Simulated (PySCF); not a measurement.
# H₈NPSi₂: core binding energies at several levels of theory, part 2 of 4

PySCF 2.14.0. Atoms count from 0. The steps go on from the part before.

## 5. Core holes by ΔSCF: PBE0, X2C

What the job is given:

```
{"job": {"kind": "xps", "xc": "PBE0"}, "charge": 0, "multiplicity": 1}
N      1.988358     0.631896     0.766392
Si     1.213948    -0.701975    -0.008749
P     -0.463637    -0.057173    -1.412273
Si    -1.934403     0.427161     0.228751
H      1.555771     1.055389     1.579369
H      2.480314     1.325877     0.214820
H      2.203851    -1.425508    -0.861913
H      0.706061    -1.602841     1.070974
H     -0.961290    -1.376395    -1.657821
H     -3.243068     0.855788    -0.349970
H     -1.359602     1.571776     1.003671
H     -2.172603    -0.705652     1.177713
```

Level: delta-SCF UKS PBE0, pcX-2 on the ionised atom, pcseg-1 elsewhere, spin-free X2C.

What it wrote:

```text
ground state, core basis on atom 0 (N), 139 functions
  cycle   1  E = -981.30012494  |g| = 4.03e-01
  cycle   2  E = -981.27000462  |g| = 5.55e-01
  cycle   3  E = -981.33687941  |g| = 4.30e-02
  cycle   4  E = -981.33728582  |g| = 1.81e-02
  cycle   5  E = -981.33740736  |g| = 3.34e-03
  cycle   6  E = -981.33740986  |g| = 3.66e-04
  E(ground) = -981.33701901 Eh
hole in N 1s of atom 0
  cycle   1  E = -965.78495893  |g| = 1.87e+00
  cycle   2  E = -965.48307090  |g| = 1.83e+00
  cycle   3  E = -966.45754124  |g| = 2.60e-01
  cycle   4  E = -966.47996453  |g| = 5.64e-02
  cycle   5  E = -966.48190289  |g| = 1.85e-02
  cycle   6  E = -966.48216541  |g| = 2.99e-03
  cycle   7  E = -966.48217211  |g| = 1.13e-03
  cycle   8  E = -966.48217377  |g| = 3.96e-04
  E(ion) = -966.48177040 Eh   <S^2> = 0.7601   hole on atom = 1.000   binding energy = 404.232 eV
ground state, core basis on atom 1 (Si), 150 functions
  cycle   1  E = -981.39342113  |g| = 2.09e-01
  cycle   2  E = -981.39347641  |g| = 3.14e-02
  cycle   3  E = -981.39347511  |g| = 2.61e-02
  cycle   4  E = -981.39360895  |g| = 5.38e-03
  cycle   5  E = -981.39361617  |g| = 8.03e-04
  cycle   6  E = -981.39361446  |g| = 6.58e-05
  E(ground) = -981.39328571 Eh
hole in Si 1s of atom 1
  cycle   1  E = -912.51980891  |g| = 4.39e+00
  cycle   2  E = -912.78408113  |g| = 1.97e+00
  cycle   3  E = -913.31008472  |g| = 6.80e-01
  cycle   4  E = -913.56665332  |g| = 2.41e-01
  cycle   5  E = -913.60407488  |g| = 5.06e-02
  cycle   6  E = -913.60508596  |g| = 2.26e-02
  cycle   7  E = -913.60532095  |g| = 5.29e-03
  cycle   8  E = -913.60533896  |g| = 1.07e-03
  cycle   9  E = -913.60533943  |g| = 2.97e-04
  E(ion) = -913.60498134 Eh   <S^2> = 0.7520   hole on atom = 1.000   binding energy = 1844.614 eV
hole in Si 2p of atom 1
  cycle   1  E = -977.13263725  |g| = 1.23e+00
  cycle   2  E = -977.05575127  |g| = 1.03e+00
  cycle   3  E = -977.43166361  |g| = 2.34e-01
  cycle   4  E = -977.46695891  |g| = 6.83e-02
  cycle   5  E = -977.46939574  |g| = 2.78e-02
  cycle   6  E = -977.46976367  |g| = 5.32e-03
  cycle   7  E = -977.46978060  |g| = 1.37e-03
  cycle   8  E = -977.46978148  |g| = 5.42e-04
  cycle   9  E = -977.46978261  |g| = 1.68e-04
  E(ion) = -977.46943683 Eh   <S^2> = 0.7537   hole on atom = 1.002   binding energy = 106.773 eV
  2p3/2 = 106.556 eV   2p1/2 = 107.172 eV
ground state, core basis on atom 2 (P), 150 functions
  cycle   1  E = -981.41747860  |g| = 2.41e-01
  cycle   2  E = -981.41754135  |g| = 2.45e-02
  cycle   3  E = -981.41753176  |g| = 2.04e-02
  cycle   4  E = -981.41761553  |g| = 5.44e-03
  cycle   5  E = -981.41762320  |g| = 7.66e-04
  cycle   6  E = -981.41762272  |g| = 7.40e-05
  E(ground) = -981.41736334 Eh
hole in P 1s of atom 2
  cycle   1  E = -901.36730020  |g| = 4.76e+00
  cycle   2  E = -901.69112298  |g| = 2.03e+00
  cycle   3  E = -902.19651724  |g| = 7.57e-01
  cycle   4  E = -902.48108908  |g| = 2.91e-01
  cycle   5  E = -902.52354239  |g| = 1.10e-01
  cycle   6  E = -902.52884407  |g| = 1.49e-02
  cycle   7  E = -902.52897058  |g| = 4.65e-03
  cycle   8  E = -902.52898251  |g| = 3.96e-04
  E(ion) = -902.52869299 Eh   <S^2> = 0.7519   hole on atom = 1.000   binding energy = 2146.670 eV
hole in P 2p of atom 2
  cycle   1  E = -976.04120564  |g| = 1.37e+00
  cycle   2  E = -975.99295459  |g| = 1.11e+00
  cycle   3  E = -976.40629368  |g| = 2.36e-01
  cycle   4  E = -976.43303625  |g| = 1.17e-01
  cycle   5  E = -976.43865436  |g| = 3.60e-02
  cycle   6  E = -976.43936741  |g| = 3.16e-03
  cycle   7  E = -976.43937541  |g| = 9.65e-04
  cycle   8  E = -976.43937549  |g| = 1.88e-04
  E(ion) = -976.43907466 Eh   <S^2> = 0.7530   hole on atom = 1.002   binding energy = 135.466 eV
  2p3/2 = 135.221 eV   2p1/2 = 136.101 eV
ground state, core basis on atom 3 (Si), 150 functions
  cycle   1  E = -981.38759729  |g| = 2.08e-01
  cycle   2  E = -981.38765585  |g| = 2.25e-02
  cycle   3  E = -981.38766890  |g| = 1.49e-02
  cycle   4  E = -981.38771049  |g| = 2.54e-03
  cycle   5  E = -981.38771187  |g| = 4.39e-04
  E(ground) = -981.38749922 Eh
hole in Si 1s of atom 3
  cycle   1  E = -912.52322357  |g| = 4.38e+00
  cycle   2  E = -912.79451772  |g| = 1.96e+00
  cycle   3  E = -913.33338391  |g| = 6.43e-01
  cycle   4  E = -913.57171966  |g| = 2.34e-01
  cycle   5  E = -913.61196289  |g| = 3.69e-02
  cycle   6  E = -913.61277539  |g| = 1.36e-02
  cycle   7  E = -913.61290857  |g| = 2.96e-03
  cycle   8  E = -913.61291423  |g| = 5.89e-04
  cycle   9  E = -913.61291477  |g| = 4.34e-04
  E(ion) = -913.61266609 Eh   <S^2> = 0.7521   hole on atom = 1.000   binding energy = 1844.247 eV
hole in Si 2p of atom 3
  cycle   1  E = -977.13351375  |g| = 1.22e+00
  cycle   2  E = -977.07748678  |g| = 9.99e-01
  cycle   3  E = -977.43777804  |g| = 2.10e-01
  cycle   4  E = -977.46939105  |g| = 6.37e-02
  cycle   5  E = -977.47227848  |g| = 1.49e-02
  cycle   6  E = -977.47243181  |g| = 3.26e-03
  cycle   7  E = -977.47243768  |g| = 1.03e-03
  cycle   8  E = -977.47243867  |g| = 6.54e-04
  cycle   9  E = -977.47243896  |g| = 2.10e-04
  E(ion) = -977.47223947 Eh   <S^2> = 0.7540   hole on atom = 1.002   binding energy = 106.540 eV
  2p3/2 = 106.318 eV   2p1/2 = 106.934 eV
```

Wall time 47 s (1 thread of Arm Neoverse V1, shared host); peak memory 0.66 GiB.

Binding energies by hole, beside the orbital energy of the ground state; the difference holds orbital relaxation and, for a density functional, its self-interaction error:

| hole | stands for | environment | ΔSCF (eV; 2p as the shell's mean) | −ε (eV) | ⟨S²⟩ |
| --- | --- | --- | --- | --- | --- |
| N1s on N0 | N0 | nitrogen bonded to Si, 2 H | 404.23 | 391.3 | 0.760 |
| Si1s on Si1 | Si1 | silicon bonded to N, P, 2 H | 1844.61 | 1807.1 | 0.752 |
| Si2p on Si1 | Si1 | silicon bonded to N, P, 2 H | 106.76 | 99.9 | 0.754 |
| P1s on P2 | P2 | phosphorus bonded to 2 Si, H | 2146.67 | 2106.1 | 0.752 |
| P2p on P2 | P2 | phosphorus bonded to 2 Si, H | 135.51 | 128.6 | 0.753 |
| Si1s on Si3 | Si3 | silicon bonded to P, 3 H | 1844.25 | 1806.9 | 0.752 |
| Si2p on Si3 | Si3 | silicon bonded to P, 3 H | 106.52 | 99.8 | 0.754 |

With the spin-orbit splitting: Si1 2p3/2 106.56, 2p1/2 107.17 eV; P2 2p3/2 135.22, 2p1/2 136.10 eV; Si3 2p3/2 106.32, 2p1/2 106.93 eV. The table gives each 2p level as the mean over the whole 2p shell (two parts 2p3/2, one part 2p1/2), which differs a little from the single hole in the log.

## 6. Core holes by ΔSCF: PBE, X2C

Same as in step 5 but for these lines:

```diff
@@ -1,2 +1,2 @@
-{"job": {"kind": "xps", "xc": "PBE0"}, "charge": 0, "multiplicity": 1}
+{"job": {"kind": "xps", "xc": "PBE"}, "charge": 0, "multiplicity": 1}
 N      1.988358     0.631896     0.766392
```

Method: delta-SCF UKS PBE, pcX-2 on the ionised atom, pcseg-1 elsewhere, spin-free X2C.

What it wrote:

```text
ground state, core basis on atom 0 (N), 139 functions
  cycle   1  E = -981.18592653  |g| = 5.21e-01
  cycle   2  E = -981.00833406  |g| = 1.01e+00
  cycle   3  E = -981.24498014  |g| = 9.83e-02
  cycle   4  E = -981.24752531  |g| = 4.35e-02
  cycle   5  E = -981.24823822  |g| = 1.05e-02
  cycle   6  E = -981.24828494  |g| = 1.93e-03
  cycle   7  E = -981.24828622  |g| = 4.70e-04
  E(ground) = -981.24776364 Eh
hole in N 1s of atom 0
  cycle   1  E = -965.70581891  |g| = 1.88e+00
  cycle   2  E = -962.44473742  |g| = 2.84e+00
  cycle   3  E = -966.11982977  |g| = 6.08e-01
  cycle   4  E = -966.25018465  |g| = 4.29e-01
  cycle   5  E = -966.39055085  |g| = 1.40e-01
  cycle   6  E = -966.40411416  |g| = 2.95e-02
  cycle   7  E = -966.40474253  |g| = 1.14e-02
  cycle   8  E = -966.40483835  |g| = 1.94e-03
  cycle   9  E = -966.40484221  |g| = 8.27e-04
  cycle  10  E = -966.40484332  |g| = 1.81e-04
  E(ion) = -966.40430315 Eh   <S^2> = 0.7582   hole on atom = 1.000   binding energy = 403.911 eV
ground state, core basis on atom 1 (Si), 150 functions
  cycle   1  E = -981.30457409  |g| = 2.68e-01
  cycle   2  E = -981.30452155  |g| = 4.87e-02
  cycle   3  E = -981.30434172  |g| = 4.57e-02
  cycle   4  E = -981.30482851  |g| = 9.04e-03
  cycle   5  E = -981.30485870  |g| = 1.17e-03
  cycle   6  E = -981.30485863  |g| = 3.81e-04
  E(ground) = -981.30442036 Eh
hole in Si 1s of atom 1
  cycle   1  E = -912.46528593  |g| = 4.42e+00
  cycle   2  E = -911.66202925  |g| = 2.61e+00
  cycle   3  E = -912.48149050  |g| = 1.16e+00
  cycle   4  E = -913.38362707  |g| = 4.94e-01
  cycle   5  E = -913.54757089  |g| = 1.39e-01
  cycle   6  E = -913.55709296  |g| = 7.38e-02
  cycle   7  E = -913.55977133  |g| = 2.56e-02
  cycle   8  E = -913.56013851  |g| = 8.01e-03
  cycle   9  E = -913.56017852  |g| = 1.65e-03
  cycle  10  E = -913.56017970  |g| = 3.75e-04
  E(ion) = -913.55970363 Eh   <S^2> = 0.7515   hole on atom = 1.000   binding energy = 1843.428 eV
hole in Si 2p of atom 1
  cycle   1  E = -977.05379263  |g| = 1.24e+00
  cycle   2  E = -976.39831606  |g| = 1.50e+00
  cycle   3  E = -977.26122903  |g| = 4.11e-01
  cycle   4  E = -977.37710901  |g| = 1.55e-01
  cycle   5  E = -977.39193933  |g| = 6.10e-02
  cycle   6  E = -977.39421912  |g| = 1.49e-02
  cycle   7  E = -977.39432145  |g| = 5.33e-03
  cycle   8  E = -977.39433830  |g| = 2.47e-03
  cycle   9  E = -977.39434194  |g| = 3.11e-04
  E(ion) = -977.39388096 Eh   <S^2> = 0.7522   hole on atom = 1.002   binding energy = 106.411 eV
  2p3/2 = 106.188 eV   2p1/2 = 106.812 eV
ground state, core basis on atom 2 (P), 150 functions
  cycle   1  E = -981.32862320  |g| = 3.09e-01
  cycle   2  E = -981.32856768  |g| = 4.46e-02
  cycle   3  E = -981.32816337  |g| = 5.45e-02
  cycle   4  E = -981.32886781  |g| = 1.51e-02
  cycle   5  E = -981.32891554  |g| = 3.36e-03
  cycle   6  E = -981.32891995  |g| = 4.19e-04
  E(ground) = -981.32854877 Eh
hole in P 1s of atom 2
  cycle   1  E = -901.31595408  |g| = 4.79e+00
  cycle   2  E = -899.00298870  |g| = 2.85e+00
  cycle   3  E = -891.57551335  |g| = 3.11e+00
  cycle   4  E = -902.41221762  |g| = 3.56e-01
  cycle   5  E = -902.45561185  |g| = 2.10e-01
  cycle   6  E = -902.48146752  |g| = 9.54e-02
  cycle   7  E = -902.48604997  |g| = 2.12e-02
  cycle   8  E = -902.48630977  |g| = 7.50e-03
  cycle   9  E = -902.48634135  |g| = 1.21e-03
  cycle  10  E = -902.48634349  |g| = 4.85e-04
  E(ion) = -902.48594052 Eh   <S^2> = 0.7514   hole on atom = 1.000   binding energy = 2145.417 eV
hole in P 2p of atom 2
  cycle   1  E = -975.96336637  |g| = 1.38e+00
  cycle   2  E = -973.75476839  |g| = 1.98e+00
  cycle   3  E = -975.76462538  |g| = 1.03e+00
  cycle   4  E = -976.34187094  |g| = 1.56e-01
  cycle   5  E = -976.35659377  |g| = 1.09e-01
  cycle   6  E = -976.36389548  |g| = 2.75e-02
  cycle   7  E = -976.36442482  |g| = 4.58e-03
  cycle   8  E = -976.36443755  |g| = 1.86e-03
  cycle   9  E = -976.36444038  |g| = 3.36e-04
  E(ion) = -976.36402019 Eh   <S^2> = 0.7518   hole on atom = 1.002   binding energy = 135.092 eV
  2p3/2 = 134.853 eV   2p1/2 = 135.743 eV
ground state, core basis on atom 3 (Si), 150 functions
  cycle   1  E = -981.29905910  |g| = 2.66e-01
  cycle   2  E = -981.29907642  |g| = 3.83e-02
  cycle   3  E = -981.29900242  |g| = 3.22e-02
  cycle   4  E = -981.29922303  |g| = 7.31e-03
  cycle   5  E = -981.29924773  |g| = 5.70e-04
  cycle   6  E = -981.29924597  |g| = 2.39e-04
  E(ground) = -981.29895411 Eh
hole in Si 1s of atom 3
  cycle   1  E = -912.46861399  |g| = 4.42e+00
  cycle   2  E = -910.10383871  |g| = 2.88e+00
  cycle   3  E = -904.05368770  |g| = 2.68e+00
  cycle   4  E = -913.45300171  |g| = 4.01e-01
  cycle   5  E = -913.48446126  |g| = 3.63e-01
  cycle   6  E = -913.55825265  |g| = 1.13e-01
  cycle   7  E = -913.56658714  |g| = 2.87e-02
  cycle   8  E = -913.56708182  |g| = 9.82e-03
  cycle   9  E = -913.56713911  |g| = 1.98e-03
  cycle  10  E = -913.56714290  |g| = 4.20e-04
  E(ion) = -913.56681309 Eh   <S^2> = 0.7516   hole on atom = 1.000   binding energy = 1843.085 eV
hole in Si 2p of atom 3
  cycle   1  E = -977.05471842  |g| = 1.23e+00
  cycle   2  E = -975.36275749  |g| = 1.87e+00
  cycle   3  E = -977.08323467  |g| = 7.27e-01
  cycle   4  E = -977.38220767  |g| = 1.80e-01
  cycle   5  E = -977.38395951  |g| = 1.35e-01
  cycle   6  E = -977.39564561  |g| = 3.82e-02
  cycle   7  E = -977.39661729  |g| = 7.94e-03
  cycle   8  E = -977.39666062  |g| = 3.15e-03
  cycle   9  E = -977.39666800  |g| = 7.66e-04
  cycle  10  E = -977.39666743  |g| = 1.52e-04
  E(ion) = -977.39640075 Eh   <S^2> = 0.7524   hole on atom = 1.002   binding energy = 106.194 eV
  2p3/2 = 105.965 eV   2p1/2 = 106.589 eV
```

It took 25 s on 1 thread of Arm Neoverse V1, shared host; peak memory 0.56 GiB.

Binding energies by hole, beside the orbital energy of the ground state; the difference holds orbital relaxation and, for a density functional, its self-interaction error:

| hole | stands for | environment | ΔSCF (eV; 2p as the shell's mean) | −ε (eV) | ⟨S²⟩ |
| --- | --- | --- | --- | --- | --- |
| N1s on N0 | N0 | nitrogen bonded to Si, 2 H | 403.91 | 380.5 | 0.758 |
| Si1s on Si1 | Si1 | silicon bonded to N, P, 2 H | 1843.43 | 1783.9 | 0.751 |
| Si2p on Si1 | Si1 | silicon bonded to N, P, 2 H | 106.40 | 94.4 | 0.752 |
| P1s on P2 | P2 | phosphorus bonded to 2 Si, H | 2145.42 | 2081.1 | 0.751 |
| P2p on P2 | P2 | phosphorus bonded to 2 Si, H | 135.15 | 122.5 | 0.752 |
| Si1s on Si3 | Si3 | silicon bonded to P, 3 H | 1843.09 | 1783.7 | 0.752 |
| Si2p on Si3 | Si3 | silicon bonded to P, 3 H | 106.17 | 94.2 | 0.752 |

With the spin-orbit splitting: Si1 2p3/2 106.19, 2p1/2 106.81 eV; P2 2p3/2 134.85, 2p1/2 135.74 eV; Si3 2p3/2 105.97, 2p1/2 106.59 eV. The table gives each 2p level as the mean over the whole 2p shell (two parts 2p3/2, one part 2p1/2), which differs a little from the single hole in the log.

## 7. Core holes by ΔSCF: HF, X2C

Same as in step 6 but for these lines:

```diff
@@ -1,2 +1,2 @@
-{"job": {"kind": "xps", "xc": "PBE"}, "charge": 0, "multiplicity": 1}
+{"job": {"kind": "xps", "xc": "HF"}, "charge": 0, "multiplicity": 1}
 N      1.988358     0.631896     0.766392
```

Level: delta-SCF UKS HF, pcX-2 on the ionised atom, pcseg-1 elsewhere, spin-free X2C.

What it wrote:

```text
ground state, core basis on atom 0 (N), 139 functions
  cycle   1  E = -979.50495204  |g| = 3.56e-01
  cycle   2  E = -979.55479505  |g| = 1.17e-01
  cycle   3  E = -979.55975058  |g| = 4.94e-02
  cycle   4  E = -979.56063705  |g| = 1.09e-02
  cycle   5  E = -979.56069618  |g| = 2.78e-03
  cycle   6  E = -979.56070277  |g| = 7.63e-04
  cycle   7  E = -979.56070337  |g| = 1.96e-04
  E(ground) = -979.56070337 Eh
hole in N 1s of atom 0
  cycle   1  E = -964.00614968  |g| = 1.84e+00
  cycle   2  E = -964.43913270  |g| = 9.89e-01
  cycle   3  E = -964.69493775  |g| = 1.02e-01
  cycle   4  E = -964.69861057  |g| = 2.05e-02
  cycle   5  E = -964.69912563  |g| = 1.03e-02
  cycle   6  E = -964.69930313  |g| = 3.38e-03
  cycle   7  E = -964.69932200  |g| = 1.14e-03
  cycle   8  E = -964.69932409  |g| = 3.17e-04
  E(ion) = -964.69932409 Eh   <S^2> = 0.7749   hole on atom = 1.000   binding energy = 404.399 eV
ground state, core basis on atom 1 (Si), 150 functions
  cycle   1  E = -979.61877729  |g| = 7.40e-02
  cycle   2  E = -979.61901319  |g| = 9.76e-03
  cycle   3  E = -979.61902898  |g| = 4.21e-03
  cycle   4  E = -979.61903304  |g| = 8.68e-04
  cycle   5  E = -979.61903338  |g| = 2.46e-04
  E(ground) = -979.61903338 Eh
hole in Si 1s of atom 1
  cycle   1  E = -910.65711046  |g| = 4.32e+00
  cycle   2  E = -911.58539503  |g| = 1.03e+00
  cycle   3  E = -911.70931574  |g| = 1.16e-01
  cycle   4  E = -911.71490279  |g| = 3.18e-02
  cycle   5  E = -911.71548889  |g| = 7.76e-03
  cycle   6  E = -911.71556307  |g| = 3.70e-03
  cycle   7  E = -911.71558718  |g| = 1.74e-03
  cycle   8  E = -911.71559610  |g| = 8.01e-04
  cycle   9  E = -911.71559856  |g| = 3.48e-04
  E(ion) = -911.71559856 Eh   <S^2> = 0.7551   hole on atom = 1.000   binding energy = 1847.747 eV
hole in Si 2p of atom 1
  cycle   1  E = -975.37163671  |g| = 1.21e+00
  cycle   2  E = -975.65083324  |g| = 4.34e-01
  cycle   3  E = -975.69809050  |g| = 4.34e-02
  cycle   4  E = -975.69933356  |g| = 1.70e-02
  cycle   5  E = -975.69960297  |g| = 6.89e-03
  cycle   6  E = -975.69968145  |g| = 3.68e-03
  cycle   7  E = -975.69971121  |g| = 1.67e-03
  cycle   8  E = -975.69971994  |g| = 7.29e-04
  cycle   9  E = -975.69972190  |g| = 2.90e-04
  E(ion) = -975.69972190 Eh   <S^2> = 0.7600   hole on atom = 1.002   binding energy = 106.650 eV
  2p3/2 = 106.448 eV   2p1/2 = 107.042 eV
ground state, core basis on atom 2 (P), 150 functions
  cycle   1  E = -979.64196199  |g| = 8.36e-02
  cycle   2  E = -979.64213715  |g| = 6.65e-03
  cycle   3  E = -979.64214665  |g| = 1.87e-03
  cycle   4  E = -979.64214800  |g| = 7.54e-04
  cycle   5  E = -979.64214833  |g| = 2.56e-04
  E(ground) = -979.64214833 Eh
hole in P 1s of atom 2
  cycle   1  E = -899.49715125  |g| = 4.68e+00
  cycle   2  E = -900.48618819  |g| = 1.10e+00
  cycle   3  E = -900.62769766  |g| = 1.22e-01
  cycle   4  E = -900.63241107  |g| = 2.53e-02
  cycle   5  E = -900.63270538  |g| = 6.58e-03
  cycle   6  E = -900.63274135  |g| = 3.02e-03
  cycle   7  E = -900.63275621  |g| = 1.60e-03
  cycle   8  E = -900.63276452  |g| = 6.98e-04
  cycle   9  E = -900.63276624  |g| = 2.68e-04
  E(ion) = -900.63276624 Eh   <S^2> = 0.7550   hole on atom = 1.000   binding energy = 2149.955 eV
hole in P 2p of atom 2
  cycle   1  E = -974.28028878  |g| = 1.35e+00
  cycle   2  E = -974.61360500  |g| = 5.00e-01
  cycle   3  E = -974.66929865  |g| = 3.18e-02
  cycle   4  E = -974.66993197  |g| = 1.44e-02
  cycle   5  E = -974.67007705  |g| = 6.06e-03
  cycle   6  E = -974.67014326  |g| = 4.12e-03
  cycle   7  E = -974.67015560  |g| = 3.48e-03
  cycle   8  E = -974.67013796  |g| = 1.08e-03
  cycle   9  E = -974.67014137  |g| = 6.34e-04
  cycle  10  E = -974.67014215  |g| = 5.81e-04
  cycle  11  E = -974.67014181  |g| = 1.57e-04
  E(ion) = -974.67014181 Eh   <S^2> = 0.7610   hole on atom = 1.002   binding energy = 135.295 eV
  2p3/2 = 135.021 eV   2p1/2 = 135.873 eV
ground state, core basis on atom 3 (Si), 150 functions
  cycle   1  E = -979.61227465  |g| = 7.18e-02
  cycle   2  E = -979.61243771  |g| = 6.30e-03
  cycle   3  E = -979.61244763  |g| = 1.57e-03
  cycle   4  E = -979.61244894  |g| = 6.28e-04
  cycle   5  E = -979.61244922  |g| = 1.70e-04
  E(ground) = -979.61244922 Eh
hole in Si 1s of atom 3
  cycle   1  E = -910.66007652  |g| = 4.32e+00
  cycle   2  E = -911.60260030  |g| = 1.03e+00
  cycle   3  E = -911.71934236  |g| = 9.72e-02
  cycle   4  E = -911.72303395  |g| = 2.12e-02
  cycle   5  E = -911.72335410  |g| = 5.72e-03
  cycle   6  E = -911.72342213  |g| = 2.62e-03
  cycle   7  E = -911.72344242  |g| = 1.30e-03
  cycle   8  E = -911.72344813  |g| = 7.26e-04
  cycle   9  E = -911.72344994  |g| = 3.40e-04
  E(ion) = -911.72344994 Eh   <S^2> = 0.7557   hole on atom = 1.000   binding energy = 1847.354 eV
hole in Si 2p of atom 3
  cycle   1  E = -975.37216206  |g| = 1.20e+00
  cycle   2  E = -975.66162394  |g| = 4.20e-01
  cycle   3  E = -975.70174696  |g| = 3.38e-02
  cycle   4  E = -975.70270785  |g| = 1.37e-02
  cycle   5  E = -975.70295189  |g| = 6.63e-03
  cycle   6  E = -975.70307971  |g| = 3.22e-03
  cycle   7  E = -975.70311905  |g| = 1.57e-03
  cycle   8  E = -975.70312985  |g| = 7.17e-04
  cycle   9  E = -975.70313217  |g| = 3.17e-04
  E(ion) = -975.70313217 Eh   <S^2> = 0.7669   hole on atom = 1.002   binding energy = 106.378 eV
  2p3/2 = 106.175 eV   2p1/2 = 106.769 eV
```

Run time: 30 s. Hardware: 1 thread of Arm Neoverse V1, shared host; peak memory 0.66 GiB.

The holes in one table. −ε is the ground-state orbital energy:

| hole | stands for | environment | ΔSCF (eV; 2p as the shell's mean) | −ε (eV) | ⟨S²⟩ |
| --- | --- | --- | --- | --- | --- |
| N1s on N0 | N0 | nitrogen bonded to Si, 2 H | 404.40 | 423.3 | 0.775 |
| Si1s on Si1 | Si1 | silicon bonded to N, P, 2 H | 1847.75 | 1876.5 | 0.755 |
| Si2p on Si1 | Si1 | silicon bonded to N, P, 2 H | 106.65 | 115.6 | 0.760 |
| P1s on P2 | P2 | phosphorus bonded to 2 Si, H | 2149.95 | 2180.9 | 0.755 |
| P2p on P2 | P2 | phosphorus bonded to 2 Si, H | 135.30 | 145.9 | 0.761 |
| Si1s on Si3 | Si3 | silicon bonded to P, 3 H | 1847.35 | 1876.3 | 0.756 |
| Si2p on Si3 | Si3 | silicon bonded to P, 3 H | 106.37 | 115.4 | 0.767 |

With the spin-orbit splitting: Si1 2p3/2 106.45, 2p1/2 107.04 eV; P2 2p3/2 135.02, 2p1/2 135.87 eV; Si3 2p3/2 106.17, 2p1/2 106.77 eV. The table gives each 2p level as the mean over the whole 2p shell (two parts 2p3/2, one part 2p1/2), which differs a little from the single hole in the log.

[end of part 2 of 4]
